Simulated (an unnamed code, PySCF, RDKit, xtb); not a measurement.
# Solving BCClO, step by step, part 2 of 2

Task: start from the formula BCClO, draw up candidate structures, narrow them down in stages, and characterise the one that lies lowest at 298.15 K.

xtb, the unnamed code and PySCF; isolated molecules. The steps go on from the part before.

## 13. Frequencies after a tight-binding relaxation (GFN2-xTB)

Input file start.xyz:

```xyz
4
c985a
C      0.000000     0.000000    -0.819518
B      0.000000     0.000000     0.564508
Cl     0.000000     0.000000     2.250630
O      0.000000     0.000000    -1.995620
```

Launch:

```
$ xtb start.xyz --gfn 2 --ohess tight --uhf 2
```

The program printed, cut to the lines that bear on the results:

```text
* xtb version 6.7.1
[...]
          :  # basis functions                  22          :
[...]
          :  # electrons                        20          :
[...]
          :  Hamiltonian                  GFN2-xTB          :
[...]
          :  net charge                          0          :
          :  unpaired electrons                  2          :
[...]
   *** convergence criteria satisfied after 14 iterations ***
[...]
   *** GEOMETRY OPTIMIZATION CONVERGED AFTER 6 ITERATIONS ***
[...]
   *** convergence criteria satisfied after 3 iterations ***
[...]
         ::                     SUMMARY                     ::
         :::::::::::::::::::::::::::::::::::::::::::::::::::::
         :: total energy             -11.907293664590 Eh    ::
         :: gradient norm              0.000274559345 Eh/a0 ::
         :: HOMO-LUMO gap              5.196003135160 eV    ::
         ::.................................................::
         :: SCC energy               -12.007830570299 Eh    ::
         :: -> isotropic ES            0.036724166597 Eh    ::
         :: -> anisotropic ES          0.002781630318 Eh    ::
         :: -> anisotropic XC         -0.000910244883 Eh    ::
         :: -> dispersion             -0.001906682646 Eh    ::
         :: repulsion energy           0.100536905709 Eh    ::
         :: add. restraining           0.000000000000 Eh    ::
         :: total charge               0.000000000000 e     ::
         :::::::::::::::::::::::::::::::::::::::::::::::::::::
[...]
        11        1.0000           -0.3402550              -9.2588 (HOMO)
        12                         -0.1493053              -4.0628 (LUMO)
[...]
     #   Z          covCN         q      C6AA      α(0)
     1   6          1.763     0.109    28.548     8.639
     2   5          1.732     0.220    37.671    12.933
     3  17          0.825    -0.088   101.818    15.436
     4   8          0.856    -0.241    18.752     5.806
[...]
molecular dipole:
                 x           y           z       tot (Debye)
 q only:        0.000       0.000       0.611
   full:        0.000       0.000       1.032       2.622
molecular quadrupole (traceless):
[...]
          | TOTAL ENERGY              -11.907293664596 Eh   |
          | TOTAL ENTHALPY            -11.890391389402 Eh   |
          | TOTAL FREE ENERGY         -11.921714890317 Eh   |
          | GRADIENT NORM               0.000274963342 Eh/α |
[...]
```

## 14. Electronic excitations (TD-CAM-B3LYP/def2-SVPD)

Input file input.py:

```python
# O=C=BCl
from pyscf import gto, dft, tdscf

mol = gto.Mole()
mol.atom = '''
C      0.000000     0.000000    -0.819518
B      0.000000     0.000000     0.564508
Cl     0.000000     0.000000     2.250630
O      0.000000     0.000000    -1.995620
'''
mol.verbose = 3
mol.basis = 'def2-svpd'
mol.max_memory = 3100
mol.charge = 0
mol.spin = 2
mol.build()

ks = dft.UKS(mol)
ks.xc = 'cam-b3lyp'
ks = ks.density_fit(auxbasis='def2-universal-jkfit')
ks.grids.level = 2
ks.max_cycle = 100
ks.kernel()
if not ks.converged:
    ks = ks.newton().run(ks.mo_coeff, ks.mo_occ)

energy = ks.e_tot
print('Final energy', energy)

td = ks.TDA()
td.nstates = 5
td.kernel()
td.analyze()
roots = td.e * 27.211386
osc = td.oscillator_strength()
print('state   eV      nm      f')
for i, (w, f) in enumerate(zip(roots, osc), 1):
    print('%3d %9.4f %8.1f %9.5f' % (i, w, 1239.842 / w, f))
```

Launch:

```
$ OMP_NUM_THREADS=2 python input.py
```

The program printed:

```text
WARN: HOMO -0.179560066895136 >= LUMO -0.179560066895145

converged SCF energy = -598.047404550302  <S^2> = 2.0107301  2S+1 = 3.0071449
Final energy -598.0474045503016
Excitation energies (eV)
[4.99997037 4.99997037 5.36442946 5.36443076 5.562628  ]

** Excitation energies and oscillator strengths **
state   eV      nm      f
  1    5.0000    248.0   0.01381
  2    5.0000    248.0   0.01381
  3    5.3644    231.1   0.00000
  4    5.3644    231.1   0.00000
  5    5.5626    222.9   0.00000
```

The roots found:

| excited state | energy (eV) | strength |
| --- | --- | --- |
| 1 | 5.000 | 0.0138 |
| 2 | 5.000 | 0.0138 |
| 3 | 5.364 | 0.0000 |
| 4 | 5.364 | 0.0000 |
| 5 | 5.563 | 0.0000 |

## 15. The cation at the same geometry (PBE0/def2-TZVPD)

Input file input.yaml:

```yaml
crystal:
  periodic: [false, false, false]
  atoms:
    - {symbol: C, position_ang: [0.000000, 0.000000, -0.819518]}
    - {symbol: B, position_ang: [0.000000, 0.000000, 0.564508]}
    - {symbol: Cl, position_ang: [0.000000, 0.000000, 2.250630]}
    - {symbol: O, position_ang: [0.000000, 0.000000, -1.995620]}
basis:
  gaussian:
    orbitals: def2-TZVPD
total_charge: 1
magnetization:
  spin_polarized: true
  initial_magnetization: 1
hamiltonian:
  xc: {name: PBE0}
```

Launch:

```
$ dft run input.yaml --threads 2 --pin off --max-ram 4350MiB --events-out events.jsonl --progress --plain --runs-dir runs
```

The program printed:

```text
Warning: RAYON_NUM_THREADS=2 ignored (pool sized by the plan → 2); use --threads N
[... 2 set-up lines as earlier in the session ...]
  parameter a = 0.25
  parameter kappa = 0.804
  parameter beta = 0.06672455060314922
  exchange = (1 - a)*pbe_x(kappa = kappa, mu = beta*pi^2/3) + a*exact_x
  correlation = pbe_c(beta = beta)
831 factors; their error is unknown
mean field evaluation 1: about -16258.2956 eV, gradient 4.3e1 eV
mean field evaluation 2: about -16218.4376 eV, gradient 9.8e1 eV
mean field evaluation 4: about -16264.8420 eV, gradient 1.4e1 eV
mean field evaluation 8: about -16265.8024 eV, gradient 1.6e-1 eV
mean field evaluation 16: about -16265.8444 eV, gradient 2.6e-3 eV
mean field -16265.84441255 eV, -597.7587567759 hartree, gradient 1.7e-5 eV, S^2 0.754756; 0 other end points of the search recorded, 0 dependent functions left out
reference -16265.84444755 eV, -597.7587580620 hartree; 18, 17 occupied and 142, 143 virtual orbitals, 831 factors
Total energy: -16265.84444755 eV, -597.7587580620 hartree
```

Wall time 3.9 s (2 threads of Arm Neoverse V1, shared host).

Difference from the parent: 9.07 eV. Only this spin of the product was run; a higher spin can lie lower.

## 16. The anion at the same geometry (PBE0/def2-TZVPD)

Input file input.yaml:

```yaml
crystal:
  periodic: [false, false, false]
  atoms:
    - symbol: C
      position_ang: [0.000000, 0.000000, -0.819518]
    - symbol: B
      position_ang: [0.000000, 0.000000, 0.564508]
    - symbol: Cl
      position_ang: [0.000000, 0.000000, 2.250630]
    - symbol: O
      position_ang: [0.000000, 0.000000, -1.995620]
basis:
  gaussian: {orbitals: def2-TZVPD}
total_charge: -1
magnetization: {spin_polarized: true, initial_magnetization: 1}
hamiltonian: {xc: pbe0}
scf: {lower_state_search: off}
```

Launch:

```
$ dft run input.yaml --threads 2 --pin off --max-ram 4350MiB --events-out events.jsonl --progress --plain --runs-dir runs
```

The program printed, cut to the lines that bear on the results:

```text
Warning: RAYON_NUM_THREADS=2 ignored (pool sized by the plan → 2); use --threads N
[... 2 set-up lines as earlier in the session ...]
[...]
831 factors; their error is unknown
[...]
mean field -16275.83148469 eV, -598.1257749075 hartree, gradient 4.9e-6 eV, S^2 0.754362; 0 other end points of the search recorded, 0 dependent functions left out
reference -16275.83152405 eV, -598.1257763539 hartree; 19, 18 occupied and 141, 142 virtual orbitals, 831 factors
Total energy: -16275.83152405 eV, -598.1257763539 hartree
Checks for a lower state left out: stability, starts, cluster_reference, orbital_swaps, neighbouring_geometries, increment
```

It took 2.6 s on 2 threads of Arm Neoverse V1, shared host.

Parent less the species with the added electron: 0.92 eV.

## 17. The singlet at the same geometry (PBE0/def2-TZVPD)

Input file input.yaml:

```yaml
crystal:
  periodic: [false, false, false]
  atoms:
    - {symbol: C, position_ang: [0.000000, 0.000000, -0.819518]}
    - {symbol: B, position_ang: [0.000000, 0.000000, 0.564508]}
    - {symbol: Cl, position_ang: [0.000000, 0.000000, 2.250630]}
    - {symbol: O, position_ang: [0.000000, 0.000000, -1.995620]}
basis:
  gaussian: {orbitals: def2-TZVPD}
hamiltonian: {xc: {name: PBE0}}
```

Launch:

```
$ dft run input.yaml --threads 2 --pin off --max-ram 4350MiB --events-out events.jsonl --progress --plain --runs-dir runs
```

The program printed, cut to the lines that bear on the results:

```text
Warning: RAYON_NUM_THREADS=2 ignored (pool sized by the plan → 2); use --threads N
[... 7 set-up lines as earlier in the session ...]
831 factors; their error is unknown
mean field evaluation 1: about -16269.7307 eV, gradient 4.2e1 eV
mean field evaluation 2: about -16259.5962 eV, gradient 7.9e1 eV
mean field evaluation 4: about -16273.7980 eV, gradient 7.5e0 eV
mean field evaluation 8: about -16273.9155 eV, gradient 1.4e-1 eV
mean field evaluation 16: about -16273.9549 eV, gradient 7.2e-5 eV
mean field -16273.95491736 eV, -598.0568123302 hartree, gradient 7.2e-5 eV, S^2 0.000000; 0 other end points of the search recorded, 0 dependent functions left out
reference -16273.95495992 eV, -598.0568138944 hartree; 18, 18 occupied and 142, 142 virtual orbitals, 831 factors
Total energy: -16273.95495992 eV, -598.0568138944 hartree
```

Run time: 2 s. Hardware: 2 threads of Arm Neoverse V1, shared host.

It lies 0.96 eV above the triplet.

## 18. Stability of the SCF solution (PBE0/def2-SVP)

Input file run.py:

```python
# O=C=BCl
from pyscf import gto, dft

mol = gto.Mole()
mol.atom = [
    ('C', (0.000000, 0.000000, -0.819518)),
    ('B', (0.000000, 0.000000, 0.564508)),
    ('Cl', (0.000000, 0.000000, 2.250630)),
    ('O', (0.000000, 0.000000, -1.995620)),
]
mol.spin = 2
mol.max_memory = 3100
mol.basis = 'def2-svp'
mol.verbose = 3
mol.build()

calc0 = dft.UKS(mol)
calc0.xc = 'pbe0'
calc0 = calc0.density_fit(auxbasis='def2-universal-jkfit')
calc0.grids.level = 3
calc0.max_cycle = 100
calc0.kernel()
if not calc0.converged:
    calc0 = calc0.newton().run(calc0.mo_coeff, calc0.mo_occ)

energy = calc0.e_tot
print('E = %.10f Eh' % energy)
mo_i, mo_e, stable_i, stable_e = calc0.stability(internal=True, external=True, return_status=True)
print('stable: internal', stable_i, 'external', stable_e)
```

Launch:

```
$ OMP_NUM_THREADS=2 python run.py
```

The program printed:

```text
WARN: HOMO -0.197667685120261 >= LUMO -0.197667685120265

converged SCF energy = -597.775128212763  <S^2> = 2.0095815  2S+1 = 3.0063809
E = -597.7751282128 Eh
<class 'pyscf.df.df_jk.DFUKS'> wavefunction is stable in the internal stability analysis
<class 'pyscf.df.df_jk.DFUKS'> wavefunction is stable in the real -> complex stability analysis
<class 'pyscf.df.df_jk.DFUKS'> wavefunction has an UHF/UKS -> GHF/GKS instability
stable: internal True external False
```

The stability test raises a flag; for an open shell a flag towards a general spinor solution can be the free rotation of the spin.

## 19. What came out

This closing draws on all 2 parts.

| quantity | value |
| --- | --- |
| lowest structure found | O=C=BCl, triplet, C∞v |
| next finalist | O=C=BCl, singlet, 8.5 kcal/mol higher in G |
| share at equilibrium, among the finalists | 100.0 % |
| funnel | 13 starts, 8 minima at GFN2-xTB, 6 screening runs, 3 relaxed, 3 ranked |
| harmonic wavenumbers, lowest and highest (B3LYP-D4/def2-TZVP) | 119 and 2085 cm⁻¹ |
| rotational constants, same geometry | 0.07375 cm⁻¹ |
| dipole moment (PBE0/def2-TZVPD) | 1.62 D |
| HOMO energy (highest over α and β) (PBE0/def2-TZVPD) | -6.68 eV |
| LUMO energy (lowest over α and β) (PBE0/def2-TZVPD) | -3.00 eV |
| lowest excitation (TD-CAM-B3LYP/def2-SVPD) | 5.00 eV (f = 0.014) |
| vertical ionisation energy (to the doublet cation) | 9.07 eV |
| vertical electron affinity | 0.92 eV |
| vertical singlet less triplet | +0.96 eV |

What this shows: `O=C=BCl` comes out lowest. Among the finalists first place is clear (8.5 kcal/mol); structures outside the list aren't covered. r2SCAN-D4/def2-SVP, B3LYP-D4/def2-TZVP, HF/def2-TZVPP and MP2/def2-TZVPP already put its bonding pattern lowest among the structures in one piece. The closed-shell singlet of the same pattern is poorly described by one determinant, so the gap to it is too large. The stability test raises a flag; for an open shell a flag towards a general spinor solution can be the free rotation of the spin. The search is not exhaustive (a finite list of starts, one conformer a finalist), so a lower isomer can't be ruled out. The lowest isomer need not be the one that is made and kept in a bottle, which depends on barriers.
